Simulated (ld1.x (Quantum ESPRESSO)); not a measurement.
**A PAW potential for radium, from input to tests**

Do these settings give a usable potential? It is generated, then checked for transferability, scattering, ghosts and hardness.

Program: ld1.x (Quantum ESPRESSO) 7.5. Reference atom: LDA (PZ), scalar-relativistic, spherical and spin-unpolarised. All values are calculated.

**1. Starting point**

The settings as typed:

- element: radium (Ra, Z = 88)
- type: PAW
- frozen core: [Xe] 4f14 5d10
- valence charge: 10
- reference configuration: 6s2 6p6 6d0.5 7s1.5 7p0
- partial waves: 6s (bound): rcut 2.85, rcutus 3.25 bohr; 7s (bound): rcut 2.85, rcutus 3.25 bohr; 6p (bound): rcut 3.10, rcutus 3.90 bohr; 7p (bound, empty): rcut 3.10, rcutus 3.90 bohr; 6d (bound): rcut 3.80, rcutus 4.50 bohr; 6d channel at 2.75 Ry: rcut 3.80, rcutus 4.50 bohr
- local potential: all-electron potential smoothed inside 2.85 bohr (lloc = -1)
- core correction: Bessel-smoothed model core inside 2.15 bohr
- augmentation charge: PSQ, inside the norm-conserving radii

**2. The generation run**

File Ra.in:

```
 &input
   title='Ra', zed=88., rel=1, dft='PZ', iswitch=3,
   config='[Rn] 6d0.5 7s1.5 7p0',
   nld=3, rlderiv=4.90, eminld=-5.0, emaxld=5.0, deld=0.02
 /
 &inputp
   pseudotype=3, lpaw=.true., tm=.true., lloc=-1, rcloc=2.85,
   nlcc=.true., new_core_ps=.true., rcore=2.15,
   which_augfun='PSQ', rmatch_augfun_nc=.true.,
   file_pseudopw='Ra.UPF', file_wfcaegen='ae.wfc', file_wfcncgen='nc.wfc', file_beta='beta', file_chi='chi', file_wfcusgen='us.wfc'
 /
6
6S  1  0   2.00   0.00  2.85  3.25  0.0
7S  2  0   1.50   0.00  2.85  3.25  0.0
6P  2  1   6.00   0.00  3.10  3.90  0.0
7P  3  1   0.00   0.00  3.10  3.90  0.0
6D  3  2   0.50   0.00  3.80  4.50  0.0
6D  3  2   0.00   2.75  3.80  4.50  0.0
 &test
   configts(1)='6s2 6p6 6d0.5 7s1.5 7p0'
 /
```

On the command line:

```bash
ld1.x < Ra.in > Ra.out
```

Output in Ra.out (without the banner and most projector matrices):

```text
     Program LD1 v.7.5
     --------------------------- All-electron run ----------------------------

     Ra
     scalar relativistic calculation

     atomic number is 88.00
     dft =PZ   lsd =0 sic =0 latt =0  beta=0.20 tr2=1.0E-14
     Exchange-correlation= PZ
                           (   1   1   0   0   0   0   0)
     mesh =1287 r(mesh) =  99.25211 a.u. xmin = -7.00 dx = 0.01250
     1 Ry =  13.60569312 eV, c = 137.03599908

     n l     nl                  e(Ry)          e(Ha)          e(eV)
     1 0     1S 1( 2.00)     -7655.9831     -3827.9915   -104164.9564
     2 0     2S 1( 2.00)     -1407.0683      -703.5342    -19144.1399
     2 1     2P 1( 6.00)     -1185.4740      -592.7370    -16129.1956
     3 0     3S 1( 2.00)      -348.9876      -174.4938     -4748.2187
     3 1     3P 1( 6.00)      -286.7741      -143.3870     -3901.7597
     4 0     4S 1( 2.00)       -85.5416       -42.7708     -1163.8530
     4 1     4P 1( 6.00)       -65.1913       -32.5956      -886.9723
     3 2     3D 1(10.00)      -229.1393      -114.5697     -3117.5992
     5 0     5S 1( 2.00)       -17.8083        -8.9042      -242.2944
     5 1     5P 1( 6.00)       -11.7114        -5.8557      -159.3413
     4 2     4D 1(10.00)       -43.4968       -21.7484      -591.8046
     6 0     6S 1( 2.00)        -2.5663        -1.2831       -34.9159
     5 2     5D 1(10.00)        -5.0703        -2.5352       -68.9853
     4 3     4F 1(14.00)       -20.0316       -10.0158      -272.5439
     6 1     6P 1( 6.00)        -1.2099        -0.6050       -16.4619
     6 2     6D 1( 0.50)        -0.0974        -0.0487        -1.3252
     7 0     7S 1( 1.50)        -0.2454        -0.1227        -3.3383
     7 1     7P 1( 0.00)        -0.0763        -0.0382        -1.0382

     final scf error:  7.4E-15 reached in  31 iterations

     Etot =  -49923.002840 Ry,  -24961.501420 Ha, -679237.056417 eV

     Ekin =   57747.336174 Ry,   28873.668087 Ha,  785692.534648 eV
     Encl = -125627.981169 Ry,  -62813.990585 Ha,-1709255.759452 eV
     Eh   =   18804.841384 Ry,    9402.420692 Ha,  255852.901095 eV
     Exc  =    -847.199228 Ry,    -423.599614 Ha,  -11526.732709 eV

     normalization and overlap integrals

     s(1S/1S) =  1.000000  <r> =   0.0146  <r2> =    0.0003  r(max) =   0.0087
     s(2S/2S) =  1.000000  <r> =   0.0612  <r2> =    0.0045  r(max) =   0.0516
     s(2P/2P) =  1.000000  <r> =   0.0564  <r2> =    0.0039  r(max) =   0.0438
     s(3S/3S) =  1.000000  <r> =   0.1579  <r2> =    0.0285  r(max) =   0.1455
     s(3P/3P) =  1.000000  <r> =   0.1612  <r2> =    0.0301  r(max) =   0.1474
     s(4S/4S) =  1.000000  <r> =   0.3440  <r2> =    0.1335  r(max) =   0.3239
     s(4P/4P) =  1.000000  <r> =   0.3690  <r2> =    0.1546  r(max) =   0.3448
     s(3D/3D) =  1.000000  <r> =   0.1463  <r2> =    0.0250  r(max) =   0.1207
     s(5S/5S) =  1.000000  <r> =   0.7309  <r2> =    0.5974  r(max) =   0.6857
     s(5P/5P) =  1.000000  <r> =   0.8254  <r2> =    0.7653  r(max) =   0.7673
     s(4D/4D) =  1.000000  <r> =   0.3845  <r2> =    0.1702  r(max) =   0.3491
     s(6S/6S) =  1.000000  <r> =   1.6715  <r2> =    3.1274  r(max) =   1.5071
     s(5D/5D) =  1.000000  <r> =   0.9962  <r2> =    1.1308  r(max) =   0.8804
     s(4F/4F) =  1.000000  <r> =   0.3877  <r2> =    0.1772  r(max) =   0.3081
     s(6P/6P) =  1.000000  <r> =   2.1004  <r2> =    4.9888  r(max) =   1.8407
     s(6D/6D) =  1.000000  <r> =   4.3327  <r2> =   22.8552  r(max) =   3.0730
     s(7S/7S) =  1.000000  <r> =   4.7211  <r2> =   25.2096  r(max) =   4.0457
     s(7P/7P) =  1.000000  <r> =   6.9183  <r2> =   54.5837  r(max) =   5.8134

     ------------------------ End of All-electron run ------------------------

     --------------------- Generating PAW atomic setup --------------------

      Generating local potential from pseudized AE potential:
      Matching radius rcloc =   2.8500

      Local pseudo, rcloc= 2.851 Estimated cut-off energy=     3.07 Ry

      Computing core charge for nlcc:

       r > 2.17 : true rho core
      Core charge pseudized with two Bessel functions
      Integrated core pseudo-charge :   3.77
      Wfc-us  6S rcutus= 3.231  Estimated cut-off energy=     5.58 Ry
      Wfc-us  7S rcutus= 3.231  Estimated cut-off energy=    11.35 Ry
      Wfc-us  6P rcutus= 3.946  Estimated cut-off energy=     5.67 Ry
      Wfc-us  7P rcutus= 3.946  Estimated cut-off energy=    10.64 Ry
      Wfc-us  6D rcutus= 4.471  Estimated cut-off energy=     5.71 Ry
      Wfc-us  6D rcutus= 4.471  Estimated cut-off energy=     8.61 Ry

     Required augmentation: PSQ   radius:    4.500000
      Problem with multipole  5  2:  5  2 l3=  4     -0.0000384
      Problem with multipole  6  2:  6  2 l3=  4     -0.0000156

     Q pseudized with Bessel functions
     Expected ecutrho=      36.2290 due to l1=  1   l2=  2

     Estimated PAW energy = -885.331622 Ryd

     The PAW screened D coefficients
     0.80772     2.05449     0.00000     0.00000     0.00000     0.00000
     2.05449     1.67157     0.00000     0.00000     0.00000     0.00000
     0.00000     0.00000    -0.49262     0.55866     0.00000     0.00000
     0.00000     0.00000     0.55866     0.50355     0.00000     0.00000
     0.00000     0.00000     0.00000     0.00000     0.01367     0.04177
     0.00000     0.00000     0.00000     0.00000     0.04177     0.36321

     The PAW descreened D coefficients (US)
     1.20210    -0.73007     0.00000     0.00000     0.00000     0.00000
    -0.73007    -0.85088     0.00000     0.00000     0.00000     0.00000
     0.00000     0.00000     1.50225     0.01218     0.00000     0.00000
     0.00000     0.00000     0.01218    -1.41210     0.00000     0.00000
     0.00000     0.00000     0.00000     0.00000     0.82268     0.65161
     0.00000     0.00000     0.00000     0.00000     0.65161     1.20756

     ------------------- End of pseudopotential generation -------------------

     [... the all-electron block is printed once more ...]


     Computing logarithmic derivative in   4.91078
     Computing logarithmic derivative in   4.91078
     Computing the partial wave expansion
     R is outside the sphere for l=    0 j= 0.00
     R is outside the sphere for l=    0 j= 0.00
     R is outside the sphere for l=    1 j= 0.00
     R is outside the sphere for l=    1 j= 0.00
     R is outside the sphere for l=    2 j= 0.00
     R is outside the sphere for l=    2 j= 0.00

     ---------------------- Testing the pseudopotential ----------------------

     Ra
     scalar relativistic calculation

     atomic number is 88.00   valence charge is 10.00
     dft = SLA  PZ   NOGX NOGC   lsd =0 sic =0 latt =0  beta=0.20 tr2=1.0E-14
     mesh =1287 r(mesh) =  99.25211 xmin = -7.00 dx = 0.01250

     n l     nl             e AE (Ry)        e PS (Ry)    De AE-PS (Ry)
     1 0     6S   1( 2.00)       -2.56627       -2.56628        0.00001
     2 1     6P   1( 6.00)       -1.20992       -1.20993        0.00000
     3 2     6D   1( 0.50)       -0.09740       -0.09740       -0.00000
     2 0     7S   1( 1.50)       -0.24536       -0.24536       -0.00000
     3 1     7P   1( 0.00)       -0.07630       -0.07630       -0.00000

     eps = 8.0E-15  iter =  9

     Etot =  -49923.002840 Ry,  -24961.501420 Ha, -679237.056417 eV
     Etotps =  -885.331621 Ry,    -442.665810 Ha,  -12045.550346 eV

     Ekin =     104.116868 Ry,      52.058434 Ha,    1416.582150 eV
     Encl =    -179.829579 Ry,     -89.914790 Ha,   -2446.706070 eV
     Ehrt =      37.580268 Ry,      18.790134 Ha,     511.305591 eV
     Ecxc =    -847.199177 Ry,    -423.599589 Ha,  -11526.732017 eV
     (Ecc =      -3.610137 Ry,      -1.805069 Ha,     -49.118421 eV)

     ---------------------- End of pseudopotential test ----------------------
```

Wall time 1.8 s (1 thread, shared host). (Generation and the later configuration tests together.)

All-electron and pseudo partial waves u(r) = r·R(r), from the program's wave files:

```tsv
r (bohr)	6d AE	6d PS
0.225	0.0904	0.0007
0.450	-0.0008	0.0056
0.675	-0.1867	0.0183
0.900	-0.1788	0.0411
1.125	-0.0623	0.0753
1.350	0.0789	0.1200
1.575	0.2063	0.1733
1.800	0.3079	0.2318
2.025	0.3832	0.2915
2.250	0.4355	0.3480
2.475	0.4694	0.3977
2.700	0.4891	0.4376
2.925	0.4981	0.4659
3.150	0.4991	0.4822
3.375	0.4944	0.4877
3.600	0.4856	0.4842
3.825	0.4739	0.4742
4.050	0.4600	0.4605
4.275	0.4447	0.4448
4.500	0.4284	0.4284
4.725	0.4114	0.4114
4.950	0.3941	0.3941
5.175	0.3765	0.3765
5.400	0.3590	0.3590
5.625	0.3416	0.3416
5.850	0.3244	0.3244
```

**3. Transferability test**

File Ra.test.in:

```
 &input
   title='Ra', zed=88., rel=1, dft='PZ', iswitch=2,
   config='[Rn] 6d0.5 7s1.5 7p0'
 /
 &test
   file_pseudo='Ra.UPF', nconf=10,
   configts(1)='6s2 6p6 6d0.5 7s1.5 7p0',
   configts(2)='6s2 6p6 6d0 7s2 7p0',
   configts(3)='6s2 6p6 6d0 7s1 7p0',
   configts(4)='6s2 6p6 6d0 7s0 7p0',
   configts(5)='6s2 6p6 6d0 7s1.5 7p0',
   configts(6)='6s2 6p6 6d1 7s1 7p0',
   configts(7)='6s2 6p5 6d0 7s2 7p0',
   configts(8)='6s2 6p6 6d0 7s1 7p1',
   configts(9)='6s2 6p6 6d0.5 7s1.5 7p0', lsdts(9)=1,
   configts(10)='6s2 6p6 6d0 7s1 7p0', lsdts(10)=1
 /
```

On the command line:

```bash
ld1.x < Ra.test.in > Ra.test.out
```

Ra.test.out, the pseudopotential blocks:

```text
     ---------------------- Testing the pseudopotential ----------------------

     Ra
     scalar relativistic calculation

     atomic number is 88.00   valence charge is 10.00
     dft =SLA  PZ   NOGX NOGC   lsd =0 sic =0 latt =0  beta=0.20 tr2=1.0E-14
     mesh =1287 r(mesh) =  99.25211 xmin = -7.00 dx = 0.01250

     n l     nl             e AE (Ry)        e PS (Ry)    De AE-PS (Ry)
     1 0     6S   1( 2.00)       -2.56627       -2.56628        0.00001
     2 1     6P   1( 6.00)       -1.20992       -1.20993        0.00000
     3 2     6D   1( 0.50)       -0.09740       -0.09740       -0.00000
     2 0     7S   1( 1.50)       -0.24536       -0.24536       -0.00000
     3 1     7P   1( 0.00)       -0.07630       -0.07630       -0.00000

     eps = 8.3E-15  iter =  9

     Etot =  -49923.002840 Ry,  -24961.501420 Ha, -679237.056414 eV
     Etotps =  -885.331621 Ry,    -442.665810 Ha,  -12045.550345 eV

     Ekin =     104.116868 Ry,      52.058434 Ha,    1416.582150 eV
     Encl =    -179.829579 Ry,     -89.914790 Ha,   -2446.706069 eV
     Ehrt =      37.580268 Ry,      18.790134 Ha,     511.305591 eV
     Ecxc =    -847.199177 Ry,    -423.599589 Ha,  -11526.732017 eV
     (Ecc =      -3.610137 Ry,      -1.805069 Ha,     -49.118421 eV)

     ---------------------- End of pseudopotential test ----------------------
```

9 tests gave no usable energy difference (6s2 6p6 6d0 7s2 7p0; 6s2 6p6 6d0 7s1 7p0; 6s2 6p6 6d0 7s0 7p0; 6s2 6p6 6d0 7s1.5 7p0; others); the test run stopped with "negative rho".

**4. Does it scatter like the atom?**

Taken from the files of the generation run. The phase is arctan(r·u′/u) with u = r·R, unwrapped, with energies in Ry. A pole is an energy at which the radial function vanishes at the test radius. The pseudo phase is shifted by a multiple of π to meet the all-electron one at the reference energy. Levels narrower than the energy grid can be missing from the poles. Left out: p, where the overlap operator is not positive , so their phases aren't trusted. The last column is the largest difference on the grid between −1 and +1 Ry.

| channel | radius (bohr) | reference (Ry) | poles AE | poles PS | window around the reference with phases within 0.05 rad (Ry) | largest difference near zero (rad) |
| --- | --- | --- | --- | --- | --- | --- |
| s | 4.91 | -0.25 | 0.23, 2.79 | 0.23, 2.88 | below 1.2 | 0.008 |
| d | 4.91 | -0.10 | 0.13, 2.03 | 0.13, 2.03, 4.91 | below 3.4 | 0.042 |

Phases (rad) along the scan:

```tsv
E (Ry)	d AE	d PS	s AE	s PS
-5.00	1.479	1.479	1.476	1.476
-4.48	1.474	1.474	1.470	1.470
-3.96	1.467	1.467	1.463	1.463
-3.44	1.459	1.459	1.454	1.454
-2.92	1.450	1.450	1.442	1.442
-2.40	1.437	1.436	1.428	1.428
-1.88	1.418	1.418	1.404	1.404
-1.36	1.388	1.388	1.362	1.362
-0.84	1.328	1.328	1.254	1.254
-0.32	1.037	1.037	-0.024	-0.024
0.20	-1.633	-1.634	-1.556	-1.556
0.72	-2.121	-2.132	-1.747	-1.745
1.24	-4.398	-4.405	-2.397	-2.342
1.76	-4.658	-4.660	-4.448	-4.426
2.28	-4.753	-4.754	-4.641	-4.631
2.80	-4.860	-4.860	-4.713	-4.704
3.32	-5.429	-5.457	-4.771	-4.755
3.84	-7.612	-7.632	-4.857	-4.818
4.36	-7.775	-7.789	-5.264	-4.967
4.88	-7.834	-7.851	-7.553	-6.739
```

**5. Plane-wave convergence, by spherical Bessel functions**

A separate test, outside the generator: the pseudo-atom's Hamiltonian at the reference potential is diagonalised in spherical Bessel functions j_l(qr) that vanish at 20 bohr, with q² up to the cutoff.

No cutoffs are read. The overlap operator is not positive in p (lowest eigenvalue -0.405), so the test is not defined there. The ghost test is not conclusive.

**6. Summary of results**

| quantity | value |
| --- | --- |
| cutoffs | not determined |
| bound ghosts | not determined |
| configuration tests | no usable energy difference |
| largest phase difference near zero energy, channels read | 0.042 rad |
| lowest eigenvalue of the overlap (Bessel basis) | -0.405 (p) |
| density cutoff estimated by the generator | 36 Ry |

**Reading.** The overlap operator is not positive definite in p, so a plane-wave run would break down once the basis is large enough. The test run broke off, so later configurations gave nothing; no test gave an energy difference. No cutoffs are read. Ghosts could not be judged. Of the channels read, d scatters worst near zero energy, by up to 0.04 rad. These are tests on the free atom; a crystal test is still owed.
